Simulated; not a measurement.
# C3H7NSi (SMILES CC[SiH2]C#N): a chain of runs

Aim: a geometry optimisation (singlet C3H7NSi, PBEsol/3-21G), then a structure relaxation (singlet C3H7NSi, PBEsol/3-21G), then a band of images between two shapes (singlet C3H7NSi, PBEsol/3-21G), then a saddle-point search (singlet C3H7NSi, PBEsol/3-21G) of C3H7NSi. 

The calculation is run with an electronic-structure code.

**1. The system as given**

C3H7NSi: 12 atoms, total charge 0, spin state singlet. SMILES: `CC[SiH2]C#N`. The shape is that of a PBE0-D4/def2-TZVP optimisation. This is one conformer, not always the lowest. The run starts from this shape.

Bond lengths: C1–C2 1.526 Å, C2–Si3 1.866 Å, Si3–C4 1.856 Å, C4–N5 1.152 Å, C1–H6 1.092 Å, C1–H7 1.093 Å, C1–H8 1.092 Å, C2–H9 1.096 Å, C2–H10 1.095 Å, Si3–H11 1.483 Å, Si3–H12 1.482 Å. Some angles: C1–C2–Si3 113.6°, C2–Si3–C4 108.2°, Si3–C4–N5 178.0°, C1–C2–H9 110.8°, C1–C2–H10 110.8°, Si3–C2–H9 107.3°, Si3–C2–H10 107.9°, C2–C1–H6 111.1°, C2–C1–H7 111.5°, C2–C1–H8 111.4°.

**2. A structure relaxation at PBEsol/3-21G (run 1)**

Contents of molecule.yaml:

```yaml
crystal:
  periodic: [false, false, false]
  atoms:
    - symbol: C
      position_ang: [-0.943500, 0.666700, 1.021000]
    - symbol: C
      position_ang: [0.520400, 0.347000, 0.730700]
    - symbol: Si
      position_ang: [0.753700, -0.937100, -0.602300]
    - symbol: C
      position_ang: [-0.055400, -0.316100, -2.153300]
    - symbol: "N"
      position_ang: [-0.571700, 0.100900, -3.095000]
    - symbol: H
      position_ang: [-1.032900, 1.416500, 1.810000]
    - symbol: H
      position_ang: [-1.490600, -0.221500, 1.346700]
    - symbol: H
      position_ang: [-1.448600, 1.057300, 0.134700]
    - symbol: H
      position_ang: [1.024400, -0.022400, 1.631000]
    - symbol: H
      position_ang: [1.062100, 1.248800, 0.427100]
    - symbol: H
      position_ang: [0.081400, -2.218600, -0.278300]
    - symbol: H
      position_ang: [2.177400, -1.176600, -0.938400]
basis:
  gaussian:
    orbitals: 3-21G.json
hamiltonian:
  xc: {name: PBEsol}
relax: {}
```

The basis set 3-21G is read from a file made from the Basis Set Exchange's data (not shown).

Run with:

```console
$ dft run molecule.yaml --threads 1 --pin off --max-ram 2610MiB --events-out events.jsonl --progress --plain --runs-dir runs
```

Log (excerpt; [...] marks lines left out):

```text
Warning: RAYON_NUM_THREADS=1 ignored (pool sized by the plan → 1); use --threads N
[...]
Functional definition: PBEsol
  name "PBEsol"
[...]
867 factors; integrals over basis functions are off by at most 4.7e-4 eV
[...]
mean field -12480.24338313 eV, -458.6404849171 hartree, gradient 4.7e-5 eV, S^2 0.000000; 0 other end points of the search recorded, 0 dependent functions left out
[...]
reference -12480.24341218 eV, -458.6404859847 hartree; 23, 23 occupied and 40, 40 virtual orbitals, 867 factors
relax step   1: F+E_penalty+E_count = -12480.24338313 eV  Δ(F+E_penalty+E_count) = +0.000e0 eV  max|allowed force component| = 2.707e0 eV/Å  Δτ_max = 0.0000 Å  (24 SCF iters, accepted)
[...]
relax step   5: F+E_penalty+E_count = -12480.34935273 eV  Δ(F+E_penalty+E_count) = -1.520e-4 eV  max|allowed force component| = 1.195e-2 eV/Å  Δτ_max = 0.0136 Å  (25 SCF iters, accepted)
[...]
relax step   6: F+E_penalty+E_count = -12480.34940041 eV  Δ(F+E_penalty+E_count) = -4.768e-5 eV  max|allowed force component| = 6.238e-3 eV/Å  Δτ_max = 0.0055 Å  (21 SCF iters, accepted)
867 factors; integrals over basis functions are off by at most 4.6e-4 eV
mean field -12480.34940041 eV, -458.6443809804 hartree, gradient 1.7e-5 eV, S^2 0.000000; 1 other end points of the search recorded, 0 dependent functions left out
[...]
reference -12480.34942962 eV, -458.6443820537 hartree; 23, 23 occupied and 40, 40 virtual orbitals, 867 factors
Total energy: -12480.34942962 eV, -458.6443820537 hartree
Atom 0 at    -0.946553     0.667505     1.004114 Å, force     0.002677     0.001980     0.001256 eV/Å
Atom 1 at     0.548442     0.360595     0.768490 Å, force    -0.004471    -0.006238    -0.005494 eV/Å
Atom 2 at     0.769995    -0.943108    -0.612963 Å, force     0.000550     0.004058     0.003445 eV/Å
Atom 3 at    -0.084146    -0.304270    -2.145279 Å, force     0.000557    -0.000785     0.002560 eV/Å
Atom 4 at    -0.634131     0.116370    -3.100231 Å, force    -0.001118    -0.000035    -0.002210 eV/Å
Atom 5 at    -1.069728     1.436471     1.790960 Å, force     0.000254     0.000012     0.000095 eV/Å
Atom 6 at    -1.493759    -0.240603     1.324549 Å, force    -0.001580    -0.000348     0.000001 eV/Å
Atom 7 at    -1.421227     1.044904     0.077338 Å, force    -0.000359     0.000360    -0.000804 eV/Å
Atom 8 at     1.023534    -0.024596     1.693711 Å, force     0.000633     0.000103     0.001584 eV/Å
Atom 9 at     1.094314     1.279980     0.475642 Å, force     0.002019     0.000319     0.000405 eV/Å
Atom 10 at     0.080540    -2.239923    -0.257036 Å, force     0.000432    -0.000567    -0.000074 eV/Å
Atom 11 at     2.209419    -1.208425    -0.985393 Å, force     0.000407     0.001140    -0.000764 eV/Å
Dipole moment:     0.258850    -0.074427     0.690514 e Å
```

Wall time 27 s (1 thread of Intel Xeon Platinum 8259CL at 2.50GHz (Skylake/Cascade Lake), shared host); peak memory 0.16 GiB.

Step by step:

```
step  energy from the first frame kept (eV)  largest force (eV/Å)
   1                                 0.0000                3.2909
   2                                -0.0974                0.2639
   3                                -0.1053                0.1025
   4                                -0.1058                0.0222
   5                                -0.1060                0.0173
   6                                -0.1060                0.0094
```

After the run. Bond lengths: C1–C2 1.544 Å, C2–Si3 1.912 Å, Si3–C4 1.867 Å, C4–N5 1.180 Å, C1–H6 1.107 Å, C1–H7 1.108 Å, C1–H8 1.108 Å, C2–H9 1.109 Å, C2–H10 1.109 Å, Si3–H11 1.511 Å, Si3–H12 1.510 Å. Some angles: C1–C2–Si3 111.0°, C2–Si3–C4 107.9°, Si3–C4–N5 178.8°, C1–C2–H9 110.9°, C1–C2–H10 110.6°, Si3–C2–H9 108.4°, Si3–C2–H10 108.5°, C2–C1–H6 110.7°, C2–C1–H7 111.1°, C2–C1–H8 110.8°.

**3. Rotamer: a structure relaxation at PBEsol/3-21G (run 2)**

Contents of in.yaml:

```yaml
crystal:
  periodic: [false, false, false]
  atoms:
    - {symbol: C, position_ang: [-0.943500, 0.666700, 1.021000]}
    - {symbol: C, position_ang: [0.520400, 0.347000, 0.730700]}
    - {symbol: Si, position_ang: [0.753700, -0.937100, -0.602300]}
    - {symbol: C, position_ang: [-0.055400, -0.316100, -2.153300]}
    - {symbol: "N", position_ang: [-0.571700, 0.100900, -3.095000]}
    - {symbol: H, position_ang: [-1.483651, -0.225407, 1.345184]}
    - {symbol: H, position_ang: [-1.451751, 1.056262, 0.135438]}
    - {symbol: H, position_ang: [-1.038009, 1.415752, 1.810437]}
    - {symbol: H, position_ang: [1.024400, -0.022400, 1.631000]}
    - {symbol: H, position_ang: [1.062100, 1.248800, 0.427100]}
    - {symbol: H, position_ang: [0.081400, -2.218600, -0.278300]}
    - {symbol: H, position_ang: [2.177400, -1.176600, -0.938400]}
basis:
  gaussian: {orbitals: 3-21G.json}
hamiltonian: {xc: pbesol}
relax: {}
```

The basis set 3-21G is read from a file made from the Basis Set Exchange's data (not shown).

Run with:

```console
$ dft run in.yaml --threads 1 --pin off --max-ram 2610MiB --events-out events.jsonl --progress --plain --runs-dir runs
```

Log (excerpt; [...] marks lines left out):

```text
Warning: RAYON_NUM_THREADS=1 ignored (pool sized by the plan → 1); use --threads N
[...]
Functional definition: PBEsol
  name "PBEsol"
[...]
867 factors; integrals over basis functions are off by at most 4.7e-4 eV
[...]
mean field -12480.24313729 eV, -458.6404758830 hartree, gradient 4.7e-5 eV, S^2 0.000000; 0 other end points of the search recorded, 0 dependent functions left out
[...]
reference -12480.24316634 eV, -458.6404769505 hartree; 23, 23 occupied and 40, 40 virtual orbitals, 867 factors
relax step   1: F+E_penalty+E_count = -12480.24313729 eV  Δ(F+E_penalty+E_count) = +0.000e0 eV  max|allowed force component| = 2.707e0 eV/Å  Δτ_max = 0.0000 Å  (24 SCF iters, accepted)
[...]
relax step   5: F+E_penalty+E_count = -12480.34935069 eV  Δ(F+E_penalty+E_count) = -1.598e-4 eV  max|allowed force component| = 1.277e-2 eV/Å  Δτ_max = 0.0134 Å  (25 SCF iters, accepted)
[...]
Atom 2 at     0.770451    -0.942954    -0.613213 Å, force     0.000180     0.004284     0.003477 eV/Å
Atom 3 at    -0.083897    -0.304430    -2.145539 Å, force     0.000376    -0.000682     0.002321 eV/Å
Atom 4 at    -0.634025     0.116031    -3.100489 Å, force    -0.001017    -0.000140    -0.002060 eV/Å
Atom 5 at    -1.493350    -0.242553     1.325060 Å, force    -0.001853    -0.000217    -0.000001 eV/Å
Atom 6 at    -1.422474     1.043080     0.077869 Å, force    -0.000287     0.000329    -0.000855 eV/Å
Atom 7 at    -1.070738     1.434908     1.791383 Å, force     0.000326     0.000013     0.000074 eV/Å
Atom 8 at     1.023826    -0.024255     1.693382 Å, force     0.000569     0.000205     0.001722 eV/Å
Atom 9 at     1.092986     1.280412     0.475309 Å, force     0.002225     0.000309     0.000468 eV/Å
Atom 10 at     0.081633    -2.240145    -0.257444 Å, force     0.000445    -0.000678    -0.000036 eV/Å
Atom 11 at     2.210036    -1.207493    -0.985556 Å, force     0.000473     0.001206    -0.000713 eV/Å
Dipole moment:     0.258850    -0.074371     0.690541 e Å
```

It took 23 s on 1 thread of Intel Xeon Platinum 8259CL at 2.50GHz (Skylake/Cascade Lake), shared host; peak memory 0.16 GiB.

Steps, from the record of the run:

```
step  energy from the first frame kept (eV)  largest force (eV/Å)
   1                                 0.0000                3.2907
   2                                -0.0977                0.2620
   3                                -0.1055                0.1035
   4                                -0.1061                0.0218
   5                                -0.1062                0.0181
   6                                -0.1063                0.0093
```

After the run. Bond lengths: C1–C2 1.544 Å, C2–Si3 1.912 Å, Si3–C4 1.867 Å, C4–N5 1.180 Å, C1–H6 1.108 Å, C1–H7 1.108 Å, C1–H8 1.107 Å, C2–H9 1.109 Å, C2–H10 1.109 Å, Si3–H11 1.511 Å, Si3–H12 1.510 Å. Some angles: C1–C2–Si3 111.0°, C2–Si3–C4 107.9°, Si3–C4–N5 178.8°, C1–C2–H9 110.9°, C1–C2–H10 110.6°, Si3–C2–H9 108.4°, Si3–C2–H10 108.5°, C2–C1–H6 111.1°, C2–C1–H7 110.8°, C2–C1–H8 110.7°.

**4. A band of images between two shapes at PBEsol/3-21G (run 3)**

Contents of run.yaml:

```yaml
crystal:
  periodic: [false, false, false]
  atoms:
    - symbol: C
      position_ang: [-0.946553, 0.667505, 1.004114]
    - symbol: C
      position_ang: [0.548442, 0.360595, 0.768490]
    - symbol: Si
      position_ang: [0.769995, -0.943108, -0.612963]
    - symbol: C
      position_ang: [-0.084146, -0.304270, -2.145279]
    - symbol: N
      position_ang: [-0.634131, 0.116370, -3.100231]
    - symbol: H
      position_ang: [-1.069728, 1.436471, 1.790960]
    - symbol: H
      position_ang: [-1.493759, -0.240603, 1.324549]
    - symbol: H
      position_ang: [-1.421227, 1.044904, 0.077338]
    - symbol: H
      position_ang: [1.023534, -0.024596, 1.693711]
    - symbol: H
      position_ang: [1.094314, 1.279980, 0.475642]
    - symbol: H
      position_ang: [0.080540, -2.239923, -0.257036]
    - symbol: H
      position_ang: [2.209419, -1.208425, -0.985393]
basis:
  gaussian:
    orbitals: 3-21G.json
neb:
  images: 3
  max_iterations: 60
  spring: 10
  final_atoms:
    - {symbol: C, position_ang: [-0.947124, 0.666088, 1.004464]}
    - {symbol: C, position_ang: [0.548065, 0.360519, 0.768333]}
    - {symbol: Si, position_ang: [0.770451, -0.942954, -0.613213]}
    - {symbol: C, position_ang: [-0.083897, -0.304430, -2.145539]}
    - {symbol: N, position_ang: [-0.634025, 0.116031, -3.100489]}
    - {symbol: H, position_ang: [-1.493350, -0.242553, 1.325060]}
    - {symbol: H, position_ang: [-1.422474, 1.043080, 0.077869]}
    - {symbol: H, position_ang: [-1.070738, 1.434908, 1.791383]}
    - {symbol: H, position_ang: [1.023826, -0.024255, 1.693382]}
    - {symbol: H, position_ang: [1.092986, 1.280412, 0.475309]}
    - {symbol: H, position_ang: [0.081633, -2.240145, -0.257444]}
    - {symbol: H, position_ang: [2.210036, -1.207493, -0.985556]}
hamiltonian:
  xc: {name: PBEsol}
```

The basis set 3-21G is read from a file made from the Basis Set Exchange's data (not shown).

Run with:

```console
$ dft run run.yaml --threads 1 --pin off --max-ram 2610MiB --events-out events.jsonl --progress --plain --runs-dir runs
```

Log (excerpt; [...] marks lines left out):

```text
Warning: RAYON_NUM_THREADS=1 ignored (pool sized by the plan → 1); use --threads N
Functional definition: PBEsol
  name "PBEsol"
[...]
867 factors; integrals over basis functions are off by at most 4.6e-4 eV
[...]
mean field -12480.34940758 eV, -458.6443812440 hartree, gradient 5.3e-5 eV, S^2 0.000000; 0 other end points of the search recorded, 0 dependent functions left out
[...]
reference -12480.34943676 eV, -458.6443823162 hartree; 23, 23 occupied and 40, 40 virtual orbitals, 867 factors
867 factors; integrals over basis functions are off by at most 7.9e-4 eV
[...]
mean field -12480.34964425 eV, -458.6443899415 hartree, gradient 5.3e-5 eV, S^2 0.000000; 0 other end points of the search recorded, 0 dependent functions left out
[...]
reference -12480.34967334 eV, -458.6443910105 hartree; 23, 23 occupied and 40, 40 virtual orbitals, 867 factors
[...]
Atom 3 at    -0.108186    -0.731647    -2.072058 Å, force     0.000909     0.014176     0.000546 eV/Å
Atom 4 at    -0.674898    -0.534894    -3.087643 Å, force    -0.001525    -0.007716     0.000059 eV/Å
Atom 5 at    -1.184569     0.803641     1.992011 Å, force    -0.002720     0.000620     0.000005 eV/Å
Atom 6 at    -1.637726     0.121162     0.407199 Å, force    -0.006972    -0.005742    -0.003739 eV/Å
Atom 7 at    -1.204229     1.841162     0.535795 Å, force    -0.001368    -0.003483     0.002389 eV/Å
Atom 8 at     1.082005     0.315577     1.610132 Å, force    -0.008381     0.002559    -0.003196 eV/Å
Atom 9 at     1.063480     1.366106     0.177870 Å, force    -0.006834    -0.001778     0.001371 eV/Å
Atom 10 at     0.138592    -2.244012     0.155570 Å, force    -0.001856     0.001493     0.001726 eV/Å
Atom 11 at     2.225468    -1.313287    -0.796997 Å, force     0.000392    -0.001708    -0.001789 eV/Å
Dipole moment:     0.261856     0.087587     0.700719 e Å
this run last wrote the band of iteration 9 to runs//neb_band.json
```

Run time: 2.2 min. Hardware: 1 thread of Intel Xeon Platinum 8259CL at 2.50GHz (Skylake/Cascade Lake), shared host; peak memory 0.14 GiB.

(Continued in part 2 of 2.)
